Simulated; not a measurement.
# C2H3F2Si (SMILES [H]/[C]=C\[SiH](F)F) at UMP2/cc-pVDZ

What is the vertical doublet–quartet gap of C2H3F2Si at UMP2/cc-pVDZ? 

The calculation is run with an electronic-structure code.

50 further runs of the same task are left out: 50 set aside as unsound or not needed.

## (1) The system as given

C2H3F2Si: 8 atoms, total charge 0, spin state doublet. As SMILES, `[H]/[C]=C\[SiH](F)F`. Geometry: relaxed at PBE0-D4/def2-TZVP. This is one conformer, not always the lowest.

Bond lengths: C1–C2 1.305 Å, C2–Si3 1.846 Å, Si3–F4 1.588 Å, Si3–F5 1.588 Å, C1–H6 1.082 Å, C2–H7 1.091 Å, Si3–H8 1.473 Å. Angles: C1–C2–Si3 118.6°, C2–Si3–F4 110.3°, C2–Si3–F5 110.3°, F4–Si3–F5 106.1°, C1–C2–H7 120.9°, Si3–C2–H7 120.5°, C2–C1–H6 137.0°, C2–Si3–H8 112.0°, F4–Si3–H8 109.0°, F5–Si3–H8 108.9°.

## (2) A single-point energy at UMP2/cc-pVDZ

The input, input.yaml:

```yaml
basis:
  gaussian: {orbitals: cc-pVDZ}
crystal:
  periodic: [false, false, false]
  atoms:
    - {symbol: C, position_ang: [0.855200, 0.475100, 1.494400]}
    - {symbol: C, position_ang: [0.948700, 0.119800, 0.241900]}
    - {symbol: Si, position_ang: [-0.602400, -0.240700, -0.691900]}
    - {symbol: F, position_ang: [-0.572000, -1.723000, -1.260300]}
    - {symbol: F, position_ang: [-0.719900, 0.713400, -1.955600]}
    - {symbol: H, position_ang: [0.063700, 0.635800, 2.215100]}
    - {symbol: H, position_ang: [1.921500, 0.036900, -0.245900]}
    - {symbol: H, position_ang: [-1.802600, -0.074200, 0.146400]}
magnetization: {spin_polarized: true, initial_magnetization: 1}
correlation: {method: mp2, frozen_orbitals: {C: 1, F: 1, H: 0, Si: 5}}
accuracy: high
```

The run is started by

```bash
$ dft run input.yaml --threads 1 --pin off --max-ram 3480MiB --events-out events.jsonl --progress --plain --runs-dir runs
```

Standard output:

```text
Warning: RAYON_NUM_THREADS=1 ignored (pool sized by the plan → 1); use --threads N
Functional definition: HF
  name "HF"
  exchange = exact_x
  correlation = 0
2002 factors; integrals over basis functions are off by at most 3.8e-9 eV
mean field evaluation 1: about -15380.2367 eV, gradient 2.6e1 eV
mean field evaluation 2: about -15380.3625 eV, gradient 2.6e1 eV
mean field evaluation 4: about -15383.6086 eV, gradient 3.0e0 eV
mean field evaluation 8: about -15383.7829 eV, gradient 6.0e-1 eV
mean field evaluation 16: about -15383.8486 eV, gradient 4.0e-4 eV
mean field -15383.84864675 eV, -565.3460102208 hartree, gradient 2.5e-8 eV, S^2 0.918951; 0 other end points of the search recorded, 0 dependent functions left out
9 core orbitals not correlated: weight in the atoms' cores, before any rotation towards them, 1.000 or more for the frozen orbitals, at most 0.000 for the correlated occupied ones
reference -15383.84864675 eV, -565.3460102208 hartree; 15, 14 occupied and 65, 66 virtual orbitals, 2002 factors
second order -18.69845885 eV of doubles, -0.00000000 eV of singles
Total energy: -15402.54710560 eV, -566.0331659094 hartree
```

It took 4.2 s on 1 thread of Arm Neoverse V2, shared host; peak memory 0.32 GiB.

## (3) The quartet, same level

The input, job.yaml:

```yaml
crystal:
  periodic: [false, false, false]
  atoms:
    - {symbol: C, position_ang: [0.855200, 0.475100, 1.494400]}
    - {symbol: C, position_ang: [0.948700, 0.119800, 0.241900]}
    - {symbol: Si, position_ang: [-0.602400, -0.240700, -0.691900]}
    - {symbol: F, position_ang: [-0.572000, -1.723000, -1.260300]}
    - {symbol: F, position_ang: [-0.719900, 0.713400, -1.955600]}
    - {symbol: H, position_ang: [0.063700, 0.635800, 2.215100]}
    - {symbol: H, position_ang: [1.921500, 0.036900, -0.245900]}
    - {symbol: H, position_ang: [-1.802600, -0.074200, 0.146400]}
basis:
  gaussian:
    orbitals: cc-pVDZ
magnetization:
  spin_polarized: true
  initial_magnetization: 3
correlation:
  method: mp2
  frozen_orbitals: {C: 1, F: 1, H: 0, Si: 5}
accuracy: high
```

The run is started by

```bash
$ dft run job.yaml --threads 1 --pin off --max-ram 3480MiB --events-out events.jsonl --progress --plain --runs-dir runs
```

Standard output:

```text
Warning: RAYON_NUM_THREADS=1 ignored (pool sized by the plan → 1); use --threads N
[... 4 set-up lines as earlier in the session ...]
2002 factors; integrals over basis functions are off by at most 3.8e-9 eV
mean field evaluation 1: about -15376.6751 eV, gradient 2.5e1 eV
mean field evaluation 2: about -15376.8175 eV, gradient 2.5e1 eV
mean field evaluation 4: about -15380.2326 eV, gradient 3.5e0 eV
mean field evaluation 8: about -15380.4293 eV, gradient 1.8e-1 eV
mean field evaluation 16: about -15380.4299 eV, gradient 2.4e-8 eV
mean field -15380.42989473 eV, -565.2203734014 hartree, gradient 3.9e-8 eV, S^2 3.770340; 0 other end points of the search recorded, 0 dependent functions left out
9 core orbitals not correlated: weight in the atoms' cores, before any rotation towards them, 1.000 or more for the frozen orbitals, at most 0.000 for the correlated occupied ones
reference -15380.42989473 eV, -565.2203734014 hartree; 16, 13 occupied and 64, 67 virtual orbitals, 2002 factors
second order -17.71178177 eV of doubles, -0.00000000 eV of singles
Total energy: -15398.14167650 eV, -565.8712693761 hartree
```

It took 3.9 s on 1 thread of Arm Neoverse V2, shared host; peak memory 0.32 GiB.

## (4) What came out

Level: UMP2/cc-pVDZ, 9 core orbitals frozen.

| quantity | value |
| --- | --- |
| doublet: total energy | -566.03317 Eh |
| doublet: correlation energy (9 core orbitals frozen) | -687.2 mEh |
| doublet: ⟨S²⟩ of the reference determinant | 0.919 |
| quartet: total energy | -565.87127 Eh |
| quartet: correlation energy (9 core orbitals frozen) | -650.9 mEh |
| quartet: ⟨S²⟩ of the reference determinant | 3.770 |
| vertical energy of the quartet above the doublet | 4.405 eV |

In words: At this shape the quartet lies 4.41 eV (102 kcal/mol) above the doublet. ⟨S²⟩ (doublet) is 0.92 where a pure doublet has 0.75: the reference is spin-contaminated.
